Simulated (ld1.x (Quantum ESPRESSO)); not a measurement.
# A TM potential for ytterbium, from input to tests

Task: generate the file, and judge it by its errors in other configurations, its logarithmic derivatives, its ghosts and its cutoff.

Method: ld1.x (Quantum ESPRESSO) 7.5, LDA (PW92), scalar-relativistic.

## (1) Settings

The settings as typed:

| Property | Result |
| --- | --- |
| element | ytterbium (Yb, Z = 70) |
| type | norm-conserving Troullier–Martins (Kleinman–Bylander form) |
| frozen core | [Kr] 4d10 |
| valence charge | 24 |
| reference configuration | 4f13 5s2 5p6 5d0 6s0 6p0 (charge +3) |
| partial waves | 5s (bound): rc 2.00 bohr; 5d (bound, empty): rc 2.30 bohr; 4f (bound): rc 1.25 bohr; 5p (bound): rc 1.65 bohr |
| local potential | the p channel |
| core correction | Bessel-smoothed model core inside 1.20 bohr |

## (2) Generation

File Yb.in:

```
 &input
   title='Yb', zed=70., rel=1, dft='PW', iswitch=3,
   config='[Xe] 4f13 5d0 6s0 6p0',
   nld=4, rlderiv=2.50, eminld=-8.0, emaxld=5.0, deld=0.04
 /
 &inputp
   pseudotype=2, tm=.true., lloc=1,
   nlcc=.true., new_core_ps=.true., rcore=1.20,
   file_pseudopw='Yb.UPF', file_wfcaegen='ae.wfc', file_wfcncgen='nc.wfc', file_beta='beta', file_chi='chi'
 /
4
5S  1  0   2.00   0.00  2.00  2.00  0.0
5D  3  2   0.00   0.00  2.30  2.30  0.0
4F  4  3  13.00   0.00  1.25  1.25  0.0
5P  2  1   6.00   0.00  1.65  1.65  0.0
 &test
   configts(1)='4f13 5s2 5p6 5d0 6s0 6p0'
 /
```

Run with:

```sh
$ ld1.x < Yb.in > Yb.out
```

The output, Yb.out (without the banner and most projector matrices):

```text
     Program LD1 v.7.5
     --------------------------- All-electron run ----------------------------

     Yb
     scalar relativistic calculation

     atomic number is 70.00
     dft =PW   lsd =0 sic =0 latt =0  beta=0.20 tr2=1.0E-14
     Exchange-correlation= PW
                           (   1   4   0   0   0   0   0)
     mesh =1269 r(mesh) =  99.63413 a.u. xmin = -7.00 dx = 0.01250
     1 Ry =  13.60569312 eV, c = 137.03599908

     n l     nl                  e(Ry)          e(Ha)          e(eV)
     1 0     1S 1( 2.00)     -4499.9895     -2249.9947    -61225.4756
     2 0     2S 1( 2.00)      -764.5713      -382.2857    -10402.5225
     2 1     2P 1( 6.00)      -674.3841      -337.1921     -9175.4633
     3 0     3S 1( 2.00)      -174.2658       -87.1329     -2371.0074
     3 1     3P 1( 6.00)      -147.0844       -73.5422     -2001.1856
     4 0     4S 1( 2.00)       -36.2606       -18.1303      -493.3504
     4 1     4P 1( 6.00)       -27.3265       -13.6633      -371.7961
     3 2     3D 1(10.00)      -113.9334       -56.9667     -1550.1426
     5 0     5S 1( 2.00)        -6.3270        -3.1635       -86.0831
     5 1     5P 1( 6.00)        -4.2183        -2.1092       -57.3936
     4 2     4D 1(10.00)       -15.5668        -7.7834      -211.7972
     4 3     4F 1(13.00)        -2.6721        -1.3361       -36.3560
     5 2     5D 1( 0.00)        -1.8590        -0.9295       -25.2932
     6 0     6S 1( 0.00)        -1.7804        -0.8902       -24.2236
     6 1     6P 1( 0.00)        -1.3104        -0.6552       -17.8291

     final scf error:  3.7E-15 reached in  35 iterations

     Etot =  -28098.956357 Ry,  -14049.478179 Ha, -382305.777271 eV

     Ekin =   30618.604333 Ry,   15309.302167 Ha,  416587.334415 eV
     Encl =  -69024.995724 Ry,  -34512.497862 Ha, -939132.909631 eV
     Eh   =   10873.573746 Ry,    5436.786873 Ha,  147942.507537 eV
     Exc  =    -566.138713 Ry,    -283.069356 Ha,   -7702.709592 eV

     normalization and overlap integrals

     s(1S/1S) =  1.000000  <r> =   0.0197  <r2> =    0.0005  r(max) =   0.0125
     s(2S/2S) =  1.000000  <r> =   0.0834  <r2> =    0.0082  r(max) =   0.0708
     s(2P/2P) =  1.000000  <r> =   0.0742  <r2> =    0.0067  r(max) =   0.0572
     s(3S/3S) =  1.000000  <r> =   0.2169  <r2> =    0.0538  r(max) =   0.1997
     s(3P/3P) =  1.000000  <r> =   0.2164  <r2> =    0.0543  r(max) =   0.1972
     s(4S/4S) =  1.000000  <r> =   0.4878  <r2> =    0.2688  r(max) =   0.4557
     s(4P/4P) =  1.000000  <r> =   0.5180  <r2> =    0.3054  r(max) =   0.4790
     s(3D/3D) =  1.000000  <r> =   0.1962  <r2> =    0.0451  r(max) =   0.1595
     s(5S/5S) =  1.000000  <r> =   1.1854  <r2> =    1.5803  r(max) =   1.0661
     s(5P/5P) =  1.000000  <r> =   1.3900  <r2> =    2.1885  r(max) =   1.2080
     s(4D/4D) =  1.000000  <r> =   0.5589  <r2> =    0.3628  r(max) =   0.4912
     s(4F/4F) =  1.000000  <r> =   0.7317  <r2> =    0.7004  r(max) =   0.4790
     s(5D/5D) =  1.000000  <r> =   2.0323  <r2> =    4.7639  r(max) =   1.6720
     s(6S/6S) =  1.000000  <r> =   2.8581  <r2> =    9.1091  r(max) =   2.6222
     s(6P/6P) =  1.000000  <r> =   3.4455  <r2> =   13.2848  r(max) =   3.1629

     ------------------------ End of All-electron run ------------------------

     --------------------- Generating NC pseudopotential ---------------------

      Generating local pot.: lloc=1, matching radius rcloc =   1.6500

      Computing core charge for nlcc:

       r > 1.21 : true rho core
      Core charge pseudized with two Bessel functions
      Integrated core pseudo-charge :   5.35

      Wfc   5S  rcut= 2.017  Using Troullier-Martins method

      Wfc   5D  rcut= 2.285  Using Troullier-Martins method

      Wfc   4F  rcut= 1.254  Using Troullier-Martins method

     ------------------- End of pseudopotential generation -------------------

     [... the all-electron block is printed once more ...]


     Computing logarithmic derivative in   2.50998
     Computing logarithmic derivative in   2.50998
     Computing the partial wave expansion
     R is outside the sphere for l=    0 j= 0.00
       no projector for channel:   1
     R is outside the sphere for l=    2 j= 0.00
     R is outside the sphere for l=    3 j= 0.00

     ---------------------- Testing the pseudopotential ----------------------

     Yb
     scalar relativistic calculation

     atomic number is 70.00   valence charge is 24.00
     dft =PW   lsd =0 sic =0 latt =0  beta=0.20 tr2=1.0E-14
     mesh =1269 r(mesh) =  99.63413 xmin = -7.00 dx = 0.01250

     n l     nl             e AE (Ry)        e PS (Ry)    De AE-PS (Ry)
     4 3     4F   1(13.00)       -2.67212       -2.67212        0.00000
     1 0     5S   1( 2.00)       -6.32699       -6.32699       -0.00000
     2 1     5P   1( 6.00)       -4.21835       -4.21837        0.00002
     3 2     5D   1( 0.00)       -1.85902       -1.85902        0.00000
     2 0     6S   1( 0.00)       -1.78040       -1.96810        0.18770  !
     3 1     6P   1( 0.00)       -1.31042       -1.31923        0.00881  !

     eps = 8.7E-15  iter = 12

     Etot =  -28098.956357 Ry,  -14049.478179 Ha, -382305.777271 eV
     Etotps =  -482.575034 Ry,    -241.287517 Ha,   -6565.767824 eV

     Ekin =     501.737307 Ry,     250.868653 Ha,    6826.483823 eV
     Encl =    -919.979335 Ry,    -459.989667 Ha,  -12516.956510 eV
     Ehrt =     409.423015 Ry,     204.711507 Ha,    5570.483896 eV
     Ecxc =     -58.156396 Ry,     -29.078198 Ha,    -791.258081 eV
     (Ecc =      -9.785503 Ry,      -4.892751 Ha,    -133.138547 eV)
     Epseu=    -415.599624 Ry,    -207.799812 Ha,   -5654.520951 eV

     ---------------------- End of pseudopotential test ----------------------
```

Wall time 3.1 s (1 thread of Neoverse-V1, shared host). (Generation and the later configuration tests together.)

Partial waves on a coarse radial grid (AE all-electron, PS pseudo):

| r (bohr) | 5p AE | 5p PS | 5d AE | 5d PS |
| --- | --- | --- | --- | --- |
| 0.115 | 0.2152 | 0.0160 | 0.2113 | 0.0014 |
| 0.230 | 0.0929 | 0.0634 | -0.0053 | 0.0112 |
| 0.345 | -0.4214 | 0.1409 | -0.2742 | 0.0363 |
| 0.460 | -0.4546 | 0.2456 | -0.3153 | 0.0809 |
| 0.575 | -0.1534 | 0.3731 | -0.1937 | 0.1458 |
| 0.690 | 0.2265 | 0.5155 | -0.0088 | 0.2282 |
| 0.805 | 0.5519 | 0.6611 | 0.1804 | 0.3225 |
| 0.920 | 0.7810 | 0.7938 | 0.3476 | 0.4207 |
| 1.035 | 0.9157 | 0.8963 | 0.4837 | 0.5149 |
| 1.150 | 0.9739 | 0.9555 | 0.5885 | 0.5982 |
| 1.265 | 0.9757 | 0.9670 | 0.6645 | 0.6657 |
| 1.380 | 0.9394 | 0.9371 | 0.7160 | 0.7151 |
| 1.495 | 0.8791 | 0.8789 | 0.7470 | 0.7464 |
| 1.610 | 0.8055 | 0.8055 | 0.7613 | 0.7612 |
| 1.725 | 0.7261 | 0.7261 | 0.7620 | 0.7622 |
| 1.840 | 0.6462 | 0.6462 | 0.7519 | 0.7521 |
| 1.955 | 0.5690 | 0.5690 | 0.7335 | 0.7336 |
| 2.070 | 0.4966 | 0.4966 | 0.7086 | 0.7087 |
| 2.185 | 0.4302 | 0.4302 | 0.6790 | 0.6790 |
| 2.300 | 0.3703 | 0.3703 | 0.6459 | 0.6459 |
| 2.415 | 0.3169 | 0.3169 | 0.6107 | 0.6107 |
| 2.530 | 0.2699 | 0.2699 | 0.5742 | 0.5742 |
| 2.645 | 0.2289 | 0.2289 | 0.5373 | 0.5373 |
| 2.760 | 0.1933 | 0.1933 | 0.5005 | 0.5005 |
| 2.875 | 0.1628 | 0.1628 | 0.4644 | 0.4644 |
| 2.990 | 0.1366 | 0.1366 | 0.4293 | 0.4293 |

[end of part 1 of 2]
